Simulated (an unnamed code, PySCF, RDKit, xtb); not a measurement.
# Solving C2H7SZn+, step by step, part 2 of 2

Only the formula C2H7SZn+ is given (charge +1). Aim: find the structure of lowest free energy at 298.15 K, then its properties.

xtb, the unnamed code and PySCF; isolated molecules. Earlier steps stand in the parts before.

## Step 12: Putting it together

Energies in kcal/mol from c555a; G adds the thermal terms to the CCSD(T)/def2-SVP + MP2/def2-TZVPP - MP2/def2-SVP energy.

| label | SMILES | spin | PBE0-D3(BJ)/def2-SVP | HF/def2-SVP | MP2/def2-SVP | CCSD(T)/def2-SVP + MP2/def2-TZVPP - MP2/def2-SVP | G | share at equilibrium | T1 |
| --- | --- | --- | --- | --- | --- | --- | --- | --- | --- |
| c555a | C[SH+][Zn][CH3] | singlet | 0.0 | 0.0 | 0.0 | 0.0 | 0.0 | 100.0 % | 0.011 |
| c127a | C[S+](C)[ZnH] | singlet | 6.1 | 4.5 | 8.2 | 5.8 | 8.0 | < 0.1 % | 0.011 |
| c420a | C[CH2][Zn][SH2+] | singlet | 5.3 | 6.0 | 4.2 | 7.3 | 8.7 | < 0.1 % | 0.011 |
| c750 | CC[SH+][ZnH] | singlet | 6.8 | 5.6 | 7.6 | 8.1 | 9.5 | < 0.1 % | 0.011 |

Lowest found: c555a, `C[SH+][Zn][CH3]`, a singlet of point group C1. Bond lengths: C1–S3 1.823 Å, C2–Zn4 1.924 Å, S3–Zn4 2.373 Å, C1–H5 1.096 Å, C1–H6 1.098 Å, C1–H7 1.098 Å, S3–H8 1.357 Å, C2–H9 1.100 Å, C2–H10 1.100 Å, C2–H11 1.100 Å. Some angles: C1–S3–Zn4 105.0°, C2–Zn4–S3 179.4°, C1–S3–H8 99.6°, Zn4–S3–H8 98.1°, S3–C1–H5 112.2°, S3–C1–H6 107.2°, S3–C1–H7 106.3°, Zn4–C2–H9 109.1°, Zn4–C2–H10 109.4°, Zn4–C2–H11 109.6°.

```xyz
11

C     1.0299   -2.0898   -0.7767
C    -1.6065    2.1563    0.1292
S     1.5299   -0.7698    0.3773
Zn   -0.2024    0.8472    0.2518
H    -0.0183   -2.3819   -0.6430
H     1.6998   -2.9423   -0.6053
H     1.2000   -1.6966   -1.7877
H     1.1682   -1.3456    1.5514
H    -1.3552    3.0148    0.7692
H    -1.7024    2.4913   -0.9139
H    -2.5553    1.7124    0.4633
```

## Step 13: Density, orbitals and dipole (PBE0/def2-TZVPD)

Contents of input.yaml:

```yaml
basis:
  gaussian:
    orbitals: def2-TZVPD
crystal:
  periodic: [false, false, false]
  atoms:
    - {symbol: C, position_ang: [1.029884, -2.089828, -0.776741]}
    - {symbol: C, position_ang: [-1.606478, 2.156328, 0.129221]}
    - {symbol: S, position_ang: [1.529900, -0.769791, 0.377349]}
    - {symbol: Zn, position_ang: [-0.202353, 0.847164, 0.251760]}
    - {symbol: H, position_ang: [-0.018295, -2.381869, -0.643013]}
    - {symbol: H, position_ang: [1.699798, -2.942300, -0.605341]}
    - {symbol: H, position_ang: [1.200032, -1.696556, -1.787664]}
    - {symbol: H, position_ang: [1.168229, -1.345626, 1.551418]}
    - {symbol: H, position_ang: [-1.355191, 3.014758, 0.769155]}
    - {symbol: H, position_ang: [-1.702368, 2.491332, -0.913857]}
    - {symbol: H, position_ang: [-2.555309, 1.712351, 0.463328]}
total_charge: 1
hamiltonian:
  xc: {name: PBE0}
output: {forces: true, orbitals: {seedname: orbitals}}
```

Run with:

```sh
$ dft run input.yaml --threads 2 --pin off --max-ram 4350MiB --events-out events.jsonl --progress --plain --runs-dir runs
```

Log, cut to the lines that bear on the results:

```text
Warning: RAYON_NUM_THREADS=2 ignored (pool sized by the plan → 2); use --threads N
Functional definition: PBE0
  name "PBE0"
[...]
1557 factors; their error is unknown
[...]
mean field -61424.96153902 eV, -2257.3257012248 hartree, gradient 2.8e-5 eV, S^2 0.000000; 0 other end points of the search recorded, 0 dependent functions left out
[...]
reference -61424.96158150 eV, -2257.3257027858 hartree; 32, 32 occupied and 202, 202 virtual orbitals, 1557 factors
[...]
Atom 6 at     1.200032    -1.696556    -1.787664 Å, force    -0.051816    -0.084162     0.268918 eV/Å
Atom 7 at     1.168229    -1.345626     1.551418 Å, force     0.019059     0.092432    -0.195969 eV/Å
Atom 8 at    -1.355191     3.014758     0.769155 Å, force    -0.049615    -0.247692    -0.170264 eV/Å
Atom 9 at    -1.702368     2.491332    -0.913857 Å, force     0.043149    -0.107530     0.282729 eV/Å
Atom 10 at    -2.555309     1.712351     0.463328 Å, force     0.278940     0.095344    -0.087926 eV/Å
Dipole moment:     0.223364    -0.612619    -0.002623 e Å
```

It took 9 s on 2 threads of Intel Xeon at 2.70GHz, shared host; peak memory 0.73 GiB.

## Step 14: Frequencies after a tight-binding relaxation (GFN2-xTB)

Contents of start.xyz:

```xyz
11
c555a
C      1.029884    -2.089828    -0.776741
C     -1.606478     2.156328     0.129221
S      1.529900    -0.769791     0.377349
Zn    -0.202353     0.847164     0.251760
H     -0.018295    -2.381869    -0.643013
H      1.699798    -2.942300    -0.605341
H      1.200032    -1.696556    -1.787664
H      1.168229    -1.345626     1.551418
H     -1.355191     3.014758     0.769155
H     -1.702368     2.491332    -0.913857
H     -2.555309     1.712351     0.463328
```

Run with:

```sh
$ xtb start.xyz --gfn 2 --ohess tight --chrg 1
```

Log, cut to the lines that bear on the results:

```text
[...]
         ::                     SUMMARY                     ::
         :::::::::::::::::::::::::::::::::::::::::::::::::::::
         :: total energy             -11.190194580172 Eh    ::
         :: gradient norm              0.000072118167 Eh/a0 ::
         :: HOMO-LUMO gap              3.273684640643 eV    ::
         ::.................................................::
         :: SCC energy               -11.314225732981 Eh    ::
         :: -> isotropic ES            0.120813869002 Eh    ::
         :: -> anisotropic ES         -0.007043978125 Eh    ::
         :: -> anisotropic XC          0.008435311454 Eh    ::
         :: -> dispersion             -0.004288073523 Eh    ::
         :: repulsion energy           0.124031152809 Eh    ::
         :: add. restraining           0.000000000000 Eh    ::
         :: total charge               1.000000000000 e     ::
         :::::::::::::::::::::::::::::::::::::::::::::::::::::
[...]
          | TOTAL ENERGY              -11.190194580175 Eh   |
          | TOTAL ENTHALPY            -11.101051575954 Eh   |
          | TOTAL FREE ENERGY         -11.145542828979 Eh   |
          | GRADIENT NORM               0.000072050645 Eh/α |
[...]
```

## Step 15: Electronic excitations (TD-B3LYP/def2-SVPD)

An in-house driver calls PySCF's response routines at TD-B3LYP/def2-SVPD; it has no typed input.

Log:

```text
coarse grid: 41424 points
cycle   1  E = -2257.3177458741  dE = -2.668e-02  |g| = 7.298e-01  |ddm| = 4.090e+00
cycle   2  E = -2257.1469062875  dE =  1.708e-01  |g| = 1.173e+00  |ddm| = 3.846e+00
cycle   3  E = -2257.4163242629  dE = -2.694e-01  |g| = 6.985e-02  |ddm| = 2.434e+00
cycle   4  E = -2257.4170737729  dE = -7.495e-04  |g| = 5.583e-02  |ddm| = 2.472e-01
cycle   5  E = -2257.4177821372  dE = -7.084e-04  |g| = 7.353e-03  |ddm| = 8.570e-02
cycle   6  E = -2257.4177985406  dE = -1.640e-05  |g| = 1.644e-03  |ddm| = 1.464e-02
cycle   7  E = -2257.4177990518  dE = -5.112e-07  |g| = 4.833e-04  |ddm| = 3.511e-03
final grid: 84808 points
cycle   8  E = -2257.4177466537  dE = -2.080e-08  |g| = 5.828e-04  |ddm| = 3.353e-03
cycle   9  E = -2257.4177465894  dE =  6.432e-08  |g| = 7.663e-04  |ddm| = 1.803e-03
cycle  10  E = -2257.4177467513  dE = -1.619e-07  |g| = 7.708e-05  |ddm| = 1.039e-03
cycle  11  E = -2257.4177467523  dE = -1.036e-09  |g| = 1.181e-05  |ddm| = 1.297e-04
cycle  12  E = -2257.4177467523  dE = -1.728e-11  |g| = 4.017e-06  |ddm| = 2.110e-05
converged SCF energy = -2257.4177467523

Static polarisability (au): isotropic 68.327, principal 51.304 58.287 95.388

Singlet excitations
state   eV       nm        f      main configurations
  1   5.6072    221.1   0.01811   H->L+1 0.59, H->L 0.38
  2   6.2584    198.1   0.06893   H->L+2 0.87
  3   6.3356    195.7   0.49859   H->L 0.49, H->L+1 0.30, H->L+2 0.11
  4   6.9401    178.6   0.05658   H->L+3 0.46, H-1->L 0.30, H-1->L+1 0.15
  5   7.0208    176.6   0.04521   H->L+3 0.46, H-1->L 0.32, H-1->L+1 0.18
  6   7.1695    172.9   0.00382   H-1->L+1 0.63, H-1->L 0.31
  7   7.7396    160.2   0.00849   H->L+4 0.74, H-1->L+2 0.14
  8   7.7785    159.4   0.00483   H-3->L 0.73, H-3->L+1 0.14

Triplet excitations (Tamm-Dancoff, eV): 4.7277 5.2834 5.7563
```

The roots found:

| excited state | energy (eV) | strength |
| --- | --- | --- |
| 1 | 5.607 | 0.0181 |
| 2 | 6.258 | 0.0689 |
| 3 | 6.336 | 0.4986 |
| 4 | 6.940 | 0.0566 |
| 5 | 7.021 | 0.0452 |
| 6 | 7.170 | 0.0038 |
| 7 | 7.740 | 0.0085 |
| 8 | 7.779 | 0.0048 |

## Step 16: NMR shieldings (GIAO PBE0/pcSseg-1)

An in-house driver calls PySCF's response routines at GIAO PBE0/pcSseg-1; it has no typed input.

Log:

```text
coarse grid: 41424 points
cycle   1  E = -2256.9419534748  dE = -4.895e-02  |g| = 1.047e+00  |ddm| = 2.926e+00
cycle   2  E = -2256.7382828569  dE =  2.037e-01  |g| = 1.888e+00  |ddm| = 1.707e+00
cycle   3  E = -2257.0548412454  dE = -3.166e-01  |g| = 5.205e-02  |ddm| = 9.923e-01
cycle   4  E = -2257.0552771563  dE = -4.359e-04  |g| = 3.669e-02  |ddm| = 1.104e-01
cycle   5  E = -2257.0556123302  dE = -3.352e-04  |g| = 1.111e-02  |ddm| = 3.952e-02
cycle   6  E = -2257.0556298443  dE = -1.751e-05  |g| = 2.156e-03  |ddm| = 8.573e-03
cycle   7  E = -2257.0556309414  dE = -1.097e-06  |g| = 6.505e-04  |ddm| = 2.369e-03
final grid: 84808 points
cycle   8  E = -2257.0556082005  dE = -5.574e-09  |g| = 7.553e-04  |ddm| = 1.423e-03
cycle   9  E = -2257.0556081220  dE =  7.851e-08  |g| = 9.986e-04  |ddm| = 1.462e-03
cycle  10  E = -2257.0556083373  dE = -2.153e-07  |g| = 1.528e-04  |ddm| = 7.963e-04
cycle  11  E = -2257.0556083400  dE = -2.753e-09  |g| = 2.541e-05  |ddm| = 8.815e-05
cycle  12  E = -2257.0556083401  dE = -8.913e-11  |g| = 3.957e-06  |ddm| = 1.605e-05
converged SCF energy = -2257.0556083401

GIAO shielding tensors (ppm)
atom      isotropic    diamagn.    paramagn.     s11        s22        s33       span
  0 C      171.405     250.848     -79.444    160.228    163.406    190.580     30.352
  1 C      186.147     249.029     -62.881    177.338    178.434    202.670     25.332
  2 S      622.747    1057.769    -435.022    535.501    606.045    726.696    191.195
  3 Zn    1795.905    2524.396    -728.491   1428.215   1462.982   2496.519   1068.304
  4 H       28.455      29.675      -1.220     22.277     27.036     36.051     13.774
  5 H       28.145      25.920       2.225     22.214     25.202     37.019     14.804
  6 H       28.637      28.584       0.053     23.531     25.986     36.396     12.865
  7 H       27.534      29.106      -1.572     21.013     23.813     37.775     16.762
  8 H       29.904      27.061       2.843     24.136     26.537     39.039     14.903
  9 H       29.946      27.967       1.980     24.174     26.715     38.950     14.776
 10 H       29.972      28.164       1.808     24.176     26.785     38.955     14.779
```

Isotropic shieldings, averaged over atoms that the bond graph makes equivalent (absolute, not shifts):

| atoms | shielding (ppm) |
| --- | --- |
| C1 | 171.4 |
| C2 | 186.1 |
| S3 | 622.7 |
| Zn4 | 1795.9 |
| H5, H6, H7 | 28.41 |
| H8 | 27.53 |
| H9, H10, H11 | 29.94 |

## Step 17: One electron fewer at the same geometry (PBE0/def2-TZVPD)

Changes to input.yaml since step 13:

```diff
@@ -1,4 +1 @@
-basis:
-  gaussian:
-    orbitals: def2-TZVPD
 crystal:
@@ -17,5 +14,6 @@
     - {symbol: H, position_ang: [-2.555309, 1.712351, 0.463328]}
-total_charge: 1
-hamiltonian:
-  xc: {name: PBE0}
-output: {forces: true, orbitals: {seedname: orbitals}}
+basis:
+  gaussian: {orbitals: def2-TZVPD}
+total_charge: 2
+magnetization: {spin_polarized: true, initial_magnetization: 1}
+hamiltonian: {xc: pbe0}
```

Run with:

```sh
$ dft run input.yaml --threads 2 --pin off --max-ram 4350MiB --events-out events.jsonl --progress --plain --runs-dir runs
```

Log, cut to the lines that bear on the results:

```text
Warning: RAYON_NUM_THREADS=2 ignored (pool sized by the plan → 2); use --threads N
[... 2 set-up lines as earlier in the session ...]
[...]
1557 factors; their error is unknown
[...]
mean field -61410.27598302 eV, -2256.7860169960 hartree, gradient 7.9e-5 eV, S^2 0.765074; 0 other end points of the search recorded, 0 dependent functions left out
reference -61410.27602331 eV, -2256.7860184763 hartree; 32, 31 occupied and 202, 203 virtual orbitals, 1557 factors
Total energy: -61410.27602331 eV, -2256.7860184763 hartree
```

Wall time 12 s (2 threads of Intel Xeon at 2.70GHz, shared host); peak memory 0.91 GiB.

Difference from the parent: 14.69 eV.

## Step 18: One electron more at the same geometry (PBE0/def2-TZVPD)

Changes to input.yaml since step 17:

```diff
@@ -1 +1,4 @@
+basis:
+  gaussian:
+    orbitals: def2-TZVPD
 crystal:
@@ -14,6 +17,8 @@
     - {symbol: H, position_ang: [-2.555309, 1.712351, 0.463328]}
-basis:
-  gaussian: {orbitals: def2-TZVPD}
-total_charge: 2
-magnetization: {spin_polarized: true, initial_magnetization: 1}
-hamiltonian: {xc: pbe0}
+magnetization:
+  spin_polarized: true
+  initial_magnetization: 1
+hamiltonian:
+  xc: pbe0
+scf:
+  lower_state_search: "off"
```

Run with:

```sh
$ dft run input.yaml --threads 2 --pin off --max-ram 4350MiB --events-out events.jsonl --progress --plain --runs-dir runs
```

Log, cut to the lines that bear on the results:

```text
Warning: RAYON_NUM_THREADS=2 ignored (pool sized by the plan → 2); use --threads N
[... 2 set-up lines as earlier in the session ...]
[...]
1557 factors; their error is unknown
[...]
mean field -61429.18103198 eV, -2257.4807647310 hartree, gradient 6.3e-6 eV, S^2 0.752423; 0 other end points of the search recorded, 0 dependent functions left out
reference -61429.18110104 eV, -2257.4807672688 hartree; 33, 32 occupied and 201, 202 virtual orbitals, 1557 factors
Total energy: -61429.18110104 eV, -2257.4807672688 hartree
Checks for a lower state left out: stability, starts, cluster_reference, orbital_swaps, neighbouring_geometries, increment
```

It took 18 s on 2 threads of Intel Xeon at 2.70GHz, shared host; peak memory 0.92 GiB.

Parent less the species with the added electron: 4.22 eV.

## Step 19: The triplet at the same geometry (PBE0/def2-TZVPD)

Changes to input.yaml since step 18:

```diff
@@ -17,8 +17,7 @@
     - {symbol: H, position_ang: [-2.555309, 1.712351, 0.463328]}
+total_charge: 1
 magnetization:
   spin_polarized: true
-  initial_magnetization: 1
+  initial_magnetization: 2
 hamiltonian:
   xc: pbe0
-scf:
-  lower_state_search: "off"
```

Run with:

```sh
$ dft run input.yaml --threads 2 --pin off --max-ram 4350MiB --events-out events.jsonl --progress --plain --runs-dir runs
```

Log, cut to the lines that bear on the results:

```text
Warning: RAYON_NUM_THREADS=2 ignored (pool sized by the plan → 2); use --threads N
[... 2 set-up lines as earlier in the session ...]
[...]
1557 factors; their error is unknown
[...]
mean field -61420.04037661 eV, -2257.1448518419 hartree, gradient 9.5e-6 eV, S^2 2.005078; 4 other end points of the search recorded, 0 dependent functions left out
reference -61420.04043514 eV, -2257.1448539928 hartree; 33, 31 occupied and 201, 203 virtual orbitals, 1557 factors
Total energy: -61420.04043514 eV, -2257.1448539928 hartree
```

It took 28 s on 2 threads of Intel Xeon at 2.70GHz, shared host; peak memory 0.95 GiB.

It lies 4.92 eV above the singlet.

## Step 20: Results

The summary covers parts 1 to 2.

```
                                                       quantity                                                                     value
                                         lowest structure found                                              C[SH+][Zn][CH3], singlet, C1
                                                  next finalist                          C[S+](C)[ZnH], singlet, 8.0 kcal/mol higher in G
                      share at equilibrium, among the finalists                                                                   100.0 %
                                                         funnel  24 starts, 20 minima at GFN2-xTB, 14 screening runs, 5 relaxed, 4 ranked
harmonic wavenumbers, lowest and highest (PBE0-D3(BJ)/def2-SVP)                                                           8 and 3232 cm⁻¹
                            rotational constants, same geometry                                             0.4292, 0.05199, 0.04766 cm⁻¹
                                  HOMO energy (PBE0/def2-TZVPD)                                                                 -12.68 eV
                                  LUMO energy (PBE0/def2-TZVPD)                                                                  -5.81 eV
                                HOMO–LUMO gap (PBE0/def2-TZVPD)                                                                   6.87 eV
                         lowest excitation (TD-B3LYP/def2-SVPD)                                                       5.61 eV (f = 0.018)
                   strongest of the states computed, same level                                                       6.34 eV (f = 0.499)
            lowest triplet excitation, same level, Tamm-Dancoff                                                                   4.73 eV
                                     vertical ionisation energy                                                                  14.69 eV
                 vertical recombination energy (electron added)                                                                   4.22 eV
                                  vertical triplet less singlet                                                                  +4.92 eV
```

What this shows: `C[SH+][Zn][CH3]` comes out lowest. The margin of 8.0 kcal/mol over the next finalist is beyond the usual error of the last level; it says nothing of structures that weren't ranked. PBE0-D3(BJ)/def2-SVP, HF/def2-SVP and MP2/def2-SVP already put its bonding pattern lowest among the structures in one piece. The search is not exhaustive (a finite list of starts, one conformer a finalist), so a lower isomer can't be ruled out. Patterns outside the rules of the enumeration were met only by chance.
